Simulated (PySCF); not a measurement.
# diboron tetrafluoride (B₂F₄): spin-spin couplings and electronic excitations at several levels of theory, part 2 of 2

PySCF 2.14.0. Atoms count from 0. Earlier steps stand in the parts before.

### Step 9. TDDFT and polarisability: B3LYP/def2-SVPD

The job: settings as JSON, then the geometry in Å.

```
{"job": {"kind": "uv", "xc": "B3LYP", "basis": "def2-SVPD", "ip": true}, "charge": 0, "multiplicity": 1}
F     -0.698876    -1.502221     0.964731
B     -0.713983    -0.442346     0.180954
F     -1.885111    -0.082314    -0.305059
B      0.722786     0.431652    -0.193237
F      1.145622     1.428317     0.558995
F      1.451284     0.137649    -1.251313
```

With the program's defaults for keys left out, this is: TDDFT B3LYP/def2-SVPD, vertical, gas phase, core orbitals frozen in the response.

What it wrote:

```text
coarse grid: 6520 points
cycle   1  E = -448.8273849258  dE =  6.536e-01  |g| = 8.145e-01  |ddm| = 3.345e+00
cycle   2  E = -448.6315488719  dE =  1.958e-01  |g| = 1.385e+00  |ddm| = 1.662e+00
cycle   3  E = -448.9391451102  dE = -3.076e-01  |g| = 1.630e-02  |ddm| = 9.648e-01
cycle   4  E = -448.9391909357  dE = -4.583e-05  |g| = 4.954e-03  |ddm| = 3.163e-02
cycle   5  E = -448.9391945729  dE = -3.637e-06  |g| = 6.718e-04  |ddm| = 5.383e-03
final grid: 68832 points
cycle   6  E = -448.9894650683  dE = -6.306e-05  |g| = 1.444e-03  |ddm| = 4.550e-02
cycle   7  E = -448.9894649918  dE =  7.647e-08  |g| = 1.644e-03  |ddm| = 2.548e-03
cycle   8  E = -448.9894653989  dE = -4.071e-07  |g| = 3.599e-04  |ddm| = 1.412e-03
cycle   9  E = -448.9894654186  dE = -1.975e-08  |g| = 8.316e-05  |ddm| = 3.136e-04
cycle  10  E = -448.9894654195  dE = -8.238e-10  |g| = 4.214e-05  |ddm| = 9.203e-05
cycle  11  E = -448.9894654197  dE = -2.827e-10  |g| = 2.169e-06  |ddm| = 3.265e-05
converged SCF energy = -448.9894654197

Static polarisability (au): isotropic 28.187, principal 26.899 27.060 30.604

Singlet excitations
state   eV       nm        f      main configurations
  1   7.4687    166.0   0.04221   H->L 0.98
  2   7.5310    164.6   0.04219   H->L+1 0.98
  3   9.1768    135.1   0.00000   H->L+2 0.99
  4   9.3571    132.5   0.00000   H-1->L 0.56, H-2->L+1 0.38
  5   9.3631    132.4   0.00004   H-2->L 0.54, H-1->L+1 0.39
  6   9.7222    127.5   0.12187   H->L+3 0.96
  7   9.9669    124.4   0.00001   H-2->L+1 0.53, H-1->L 0.41
  8  10.0907    122.9   0.09382   H-1->L+1 0.49, H-2->L 0.41
  9  10.3647    119.6   0.01268   H-3->L 0.72, H-4->L+1 0.25
 10  10.3840    119.4   0.00328   H-3->L+1 0.51, H-4->L 0.48

Triplet excitations (Tamm-Dancoff, eV): 6.3048 6.3792 8.8677 9.1279
Vertical ionisation energy (delta-SCF) = 12.8864 eV
Vertical electron affinity (delta-SCF) = -1.0967 eV
```

Run time: 25 s. Hardware: 1 thread of Arm Neoverse V2, shared host; peak memory 0.58 GiB.

This run: HOMO -9.97 eV, LUMO -1.31 eV; lowest singlet 7.47 eV.

### Step 10. Excited states and response: PBE0/def2-SVPD

Settings changed since step 9:

```diff
@@ -1,2 +1,2 @@
-{"job": {"kind": "uv", "xc": "B3LYP", "basis": "def2-SVPD", "ip": true}, "charge": 0, "multiplicity": 1}
+{"job": {"kind": "uv", "xc": "PBE0", "basis": "def2-SVPD", "ip": true}, "charge": 0, "multiplicity": 1}
 F     -0.698876    -1.502221     0.964731
```

With the program's defaults for keys left out, this is: TDDFT PBE0/def2-SVPD, vertical, gas phase, core orbitals frozen in the response.

What it wrote:

```text
coarse grid: 6520 points
cycle   1  E = -448.3801847188  dE =  6.522e-01  |g| = 7.592e-01  |ddm| = 3.360e+00
cycle   2  E = -448.2537216287  dE =  1.265e-01  |g| = 1.180e+00  |ddm| = 1.443e+00
cycle   3  E = -448.4793116510  dE = -2.256e-01  |g| = 1.803e-02  |ddm| = 8.241e-01
cycle   4  E = -448.4793668680  dE = -5.522e-05  |g| = 5.482e-03  |ddm| = 3.370e-02
cycle   5  E = -448.4793717826  dE = -4.915e-06  |g| = 6.410e-04  |ddm| = 7.041e-03
final grid: 68832 points
cycle   6  E = -448.5330555248  dE = -5.542e-05  |g| = 1.711e-03  |ddm| = 3.977e-02
cycle   7  E = -448.5330558780  dE = -3.532e-07  |g| = 1.147e-03  |ddm| = 3.799e-03
cycle   8  E = -448.5330560526  dE = -1.746e-07  |g| = 4.667e-04  |ddm| = 1.330e-03
cycle   9  E = -448.5330560869  dE = -3.426e-08  |g| = 1.025e-04  |ddm| = 4.329e-04
cycle  10  E = -448.5330560887  dE = -1.876e-09  |g| = 2.348e-05  |ddm| = 1.152e-04
cycle  11  E = -448.5330560888  dE = -7.765e-11  |g| = 9.832e-06  |ddm| = 2.524e-05
converged SCF energy = -448.5330560888

Static polarisability (au): isotropic 27.783, principal 26.545 26.702 30.102

Singlet excitations
state   eV       nm        f      main configurations
  1   7.5442    164.3   0.04388   H->L 0.98
  2   7.6079    163.0   0.04386   H->L+1 0.98
  3   9.4444    131.3   0.00000   H->L+2 0.99
  4   9.5111    130.4   0.00000   H-1->L 0.54, H-2->L+1 0.38
  5   9.5176    130.3   0.00004   H-2->L 0.53, H-1->L+1 0.39
  6  10.0000    124.0   0.13034   H->L+3 0.95
  7  10.2567    120.9   0.00001   H-2->L+1 0.51, H-1->L 0.42
  8  10.3796    119.4   0.09119   H-1->L+1 0.48, H-2->L 0.41
  9  10.6357    116.6   0.02390   H-3->L 0.82, H-4->L+1 0.09
 10  10.6737    116.2   0.00469   H-3->L+1 0.55, H-4->L 0.44

Triplet excitations (Tamm-Dancoff, eV): 6.2352 6.3113 9.1207 9.2683
Vertical ionisation energy (delta-SCF) = 12.8788 eV
```

Run time: 15 s. Hardware: 1 thread of Arm Neoverse V2, shared host; peak memory 0.57 GiB.

Key values: HOMO -10.20 eV, LUMO -1.05 eV; lowest singlet 7.54 eV.

### Step 11. TDDFT and polarisability: BHandHLYP/def2-SVPD

Settings changed since step 10:

```diff
@@ -1,2 +1,2 @@
-{"job": {"kind": "uv", "xc": "PBE0", "basis": "def2-SVPD", "ip": true}, "charge": 0, "multiplicity": 1}
+{"job": {"kind": "uv", "xc": "BHandHLYP", "basis": "def2-SVPD", "ip": true}, "charge": 0, "multiplicity": 1}
 F     -0.698876    -1.502221     0.964731
```

Method: TDDFT BHandHLYP/def2-SVPD, vertical, gas phase, core orbitals frozen in the response.

What it wrote:

```text
coarse grid: 6520 points
cycle   1  E = -448.6607635033  dE =  6.832e-01  |g| = 8.107e-01  |ddm| = 3.254e+00
cycle   2  E = -448.6430770224  dE =  1.769e-02  |g| = 9.326e-01  |ddm| = 1.316e+00
cycle   3  E = -448.7818109970  dE = -1.387e-01  |g| = 3.634e-02  |ddm| = 6.476e-01
cycle   4  E = -448.7820977867  dE = -2.868e-04  |g| = 9.583e-03  |ddm| = 7.684e-02
cycle   5  E = -448.7821210392  dE = -2.325e-05  |g| = 6.196e-04  |ddm| = 1.513e-02
cycle   6  E = -448.7821212400  dE = -2.008e-07  |g| = 1.430e-04  |ddm| = 2.029e-03
final grid: 68832 points
cycle   7  E = -448.8154393102  dE = -2.674e-05  |g| = 1.471e-03  |ddm| = 3.296e-02
cycle   8  E = -448.8154396020  dE = -2.918e-07  |g| = 7.816e-04  |ddm| = 2.413e-03
cycle   9  E = -448.8154396751  dE = -7.311e-08  |g| = 4.055e-04  |ddm| = 8.586e-04
cycle  10  E = -448.8154397010  dE = -2.592e-08  |g| = 4.062e-05  |ddm| = 2.954e-04
cycle  11  E = -448.8154397013  dE = -2.963e-10  |g| = 9.574e-06  |ddm| = 5.227e-05
converged SCF energy = -448.8154397013

Static polarisability (au): isotropic 26.038, principal 25.016 25.156 27.942

Singlet excitations
state   eV       nm        f      main configurations
  1   8.0666    153.7   0.05250   H->L 0.96
  2   8.1327    152.5   0.05248   H->L+1 0.96
  3  10.1666    122.0   0.00000   H->L+2 0.97
  4  10.4954    118.1   0.00000   H-1->L 0.51, H-2->L+1 0.37, H-1->L+1 0.09
  5  10.5003    118.1   0.00000   H-2->L 0.51, H-1->L+1 0.37, H-2->L+1 0.09
  6  10.8054    114.7   0.17869   H->L+3 0.94
  7  11.6766    106.2   0.05872   H-3->L 0.52, H-4->L+1 0.30, H-5->L 0.11
  8  11.6932    106.0   0.05623   H-3->L+1 0.42, H-4->L 0.41, H-5->L+1 0.10
  9  11.8858    104.3   0.00001   H-2->L+1 0.46, H-1->L 0.41
 10  12.0075    103.3   0.05783   H-1->L+1 0.45, H-2->L 0.41

Triplet excitations (Tamm-Dancoff, eV): 6.7248 6.8052 9.7959 10.2663
Vertical ionisation energy (delta-SCF) = 13.3993 eV
```

It took 16 s on 1 thread of Arm Neoverse V2, shared host; peak memory 0.57 GiB.

Key values: HOMO -11.89 eV, LUMO 0.01 eV; lowest singlet 8.07 eV.

### Step 12. TDDFT and polarisability: CAM-B3LYP/def2-SVPD

Settings changed since step 11:

```diff
@@ -1,2 +1,2 @@
-{"job": {"kind": "uv", "xc": "BHandHLYP", "basis": "def2-SVPD", "ip": true}, "charge": 0, "multiplicity": 1}
+{"job": {"kind": "uv", "xc": "CAM-B3LYP", "basis": "def2-SVPD", "ip": true}, "charge": 0, "multiplicity": 1}
 F     -0.698876    -1.502221     0.964731
```

Level: TDDFT CAM-B3LYP/def2-SVPD, vertical, gas phase, core orbitals frozen in the response.

What it wrote:

```text
coarse grid: 6520 points
cycle   1  E = -448.6849651353  dE =  7.065e-01  |g| = 8.462e-01  |ddm| = 3.181e+00
cycle   2  E = -448.6211745561  dE =  6.379e-02  |g| = 1.125e+00  |ddm| = 1.473e+00
cycle   3  E = -448.8176987292  dE = -1.965e-01  |g| = 3.667e-02  |ddm| = 7.348e-01
cycle   4  E = -448.8180047577  dE = -3.060e-04  |g| = 1.022e-02  |ddm| = 8.093e-02
cycle   5  E = -448.8180329879  dE = -2.823e-05  |g| = 7.477e-04  |ddm| = 1.749e-02
cycle   6  E = -448.8180333057  dE = -3.179e-07  |g| = 2.216e-04  |ddm| = 2.768e-03
final grid: 68832 points
cycle   7  E = -448.8688552589  dE = -5.089e-05  |g| = 2.007e-03  |ddm| = 4.093e-02
cycle   8  E = -448.8688554975  dE = -2.385e-07  |g| = 1.800e-03  |ddm| = 3.317e-03
cycle   9  E = -448.8688559793  dE = -4.819e-07  |g| = 3.885e-04  |ddm| = 1.410e-03
cycle  10  E = -448.8688560023  dE = -2.295e-08  |g| = 5.913e-05  |ddm| = 3.487e-04
cycle  11  E = -448.8688560029  dE = -6.139e-10  |g| = 2.160e-05  |ddm| = 7.954e-05
converged SCF energy = -448.8688560029

Static polarisability (au): isotropic 27.768, principal 26.606 26.762 29.935

Singlet excitations
state   eV       nm        f      main configurations
  1   7.6536    162.0   0.04358   H->L 0.96
  2   7.7165    160.7   0.04348   H->L+1 0.96
  3   9.5846    129.4   0.00000   H->L+2 0.97
  4   9.6523    128.5   0.00000   H-1->L 0.52, H-2->L+1 0.38, H-1->L+1 0.08
  5   9.6571    128.4   0.00001   H-2->L 0.51, H-1->L+1 0.38
  6  10.2085    121.5   0.16437   H->L+3 0.93
  7  10.8530    114.2   0.00002   H-2->L+1 0.48, H-1->L 0.43
  8  10.9072    113.7   0.05357   H-3->L 0.55, H-4->L+1 0.23, H-5->L 0.15
  9  10.9315    113.4   0.05189   H-3->L+1 0.42, H-4->L 0.37, H-5->L+1 0.14
 10  10.9749    113.0   0.07962   H-1->L+1 0.47, H-2->L 0.42

Triplet excitations (Tamm-Dancoff, eV): 6.4437 6.5197 9.2358 9.4177
Vertical ionisation energy (delta-SCF) = 13.1472 eV
```

Run time: 18 s. Hardware: 1 thread of Arm Neoverse V2, shared host; peak memory 0.6 GiB.

This run: HOMO -11.74 eV, LUMO 0.10 eV; lowest singlet 7.65 eV.

### Step 13. Comparing the runs: spin-spin couplings

Couplings (Hz), each a mean over the pairs like the one named, with basis size and wall time:

| run | F0–F2 | F0–B1 | B1–B3 | F0–B3 | F0–F4 | functions | time |
| --- | --- | --- | --- | --- | --- | --- | --- |
| B3LYP/def2-TZVP | -275.3 | -179.9 | 169.3 | 83.1 | 23.4 | 186 | 20 s |
| B3LYP/cc-pVTZ | -264.8 | -204.0 | 148.7 | 78.0 | 22.9 | 180 | 18 s |
| B3LYP/6-31G* | -155.4 | -83.5 | 184.8 | 67.3 | 22.1 | 84 | 6.7 s |

### Step 14. Side by side: electronic excitations

Excitations and ground-state properties, with basis size and wall time:

| run | lowest singlet (eV) | brightest (eV) | f | gap (eV) | α (Å³) | μ (D) | functions | time |
| --- | --- | --- | --- | --- | --- | --- | --- | --- |
| HF/def2-SVPD | 8.89 | 12.22 | 0.217 | 16.32 | 3.51 | 0.01 | 132 | 4.9 s |
| LDA/def2-SVPD | 6.86 | 9.13 | 0.173 | 6.25 | 4.46 | 0.01 | 132 | 29 s |
| PBE/def2-SVPD | 6.95 | 8.94 | 0.181 | 6.41 | 4.47 | 0.01 | 132 | 27 s |
| B3LYP/def2-SVPD | 7.47 | 9.72 | 0.122 | 8.66 | 4.18 | 0.01 | 132 | 25 s |
| PBE0/def2-SVPD | 7.54 | 10.00 | 0.130 | 9.15 | 4.12 | 0.01 | 132 | 15 s |
| BHandHLYP/def2-SVPD | 8.07 | 10.81 | 0.179 | 11.90 | 3.86 | 0.01 | 132 | 16 s |
| CAM-B3LYP/def2-SVPD | 7.65 | 10.21 | 0.164 | 11.84 | 4.11 | 0.01 | 132 | 18 s |

### Step 15. What came out

What follows sums up all 2 parts.

```
                                       quantity                         value
                                    point group                           D2d
           rotational constants (main isotopes)          5.28, 2.05, 2.03 GHz
largest coupling of the table (B3LYP/def2-TZVP)      2J(F,F) F0–F2, -275.3 Hz
                  lowest singlet (HF/def2-SVPD)   8.89 eV (139 nm), f = 0.073
       brightest single state of those computed  state 4, 12.22 eV, f = 0.217
                                 lowest triplet                       7.04 eV
              vertical ionisation energy (ΔSCF)                      13.15 eV
        range of J(F0,F2), mean over like pairs           -275.3 to -155.4 Hz
                    range of the lowest singlet               6.86 to 8.89 eV
```

In words: Single values in the summary come from the first run of each kind that ended normally (B3LYP/def2-TZVP; HF/def2-SVPD), which need not be the best level. Relaxing lowered the energy by 0.074 eV in 7 steps; the close pair that moved most is B1–B3, from 1.757 to 1.723 Å. Of the pairs tabulated at B3LYP/def2-TZVP, F0–F2 (mean over like pairs) couples most strongly (-275.3 Hz; Fermi contact 3.3 Hz). Density functionals describe couplings to fluorine poorly, F–F couplings above all, so those rows are rough. The lowest singlet, at 8.89 eV, is HOMO→LUMO+2 0.85 and is bright; of the 10 states computed, the strongest absorption comes from state 4 at 12.22 eV. The lowest triplet lies 1.85 eV below the lowest singlet (triplets in Tamm-Dancoff, singlets in full TDDFT). At HF/def2-SVPD, the highest states lie near or above the ionisation energy, where they hang on the basis. ΔSCF puts the ionisation energy at 13.15 eV, 1.27 eV below −ε(HOMO). The lowest singlet runs from 6.86 eV (LDA/def2-SVPD) to 8.89 eV (HF/def2-SVPD), while the orbital gap spans 6.25 to 16.32 eV: the excitation energy moves far less from run to run than the orbital gap does. The lowest state need not be the same one in every run. The runs solved for a few states only, so the brightest column depends on that window. Couplings from bases without tight functions are rough.
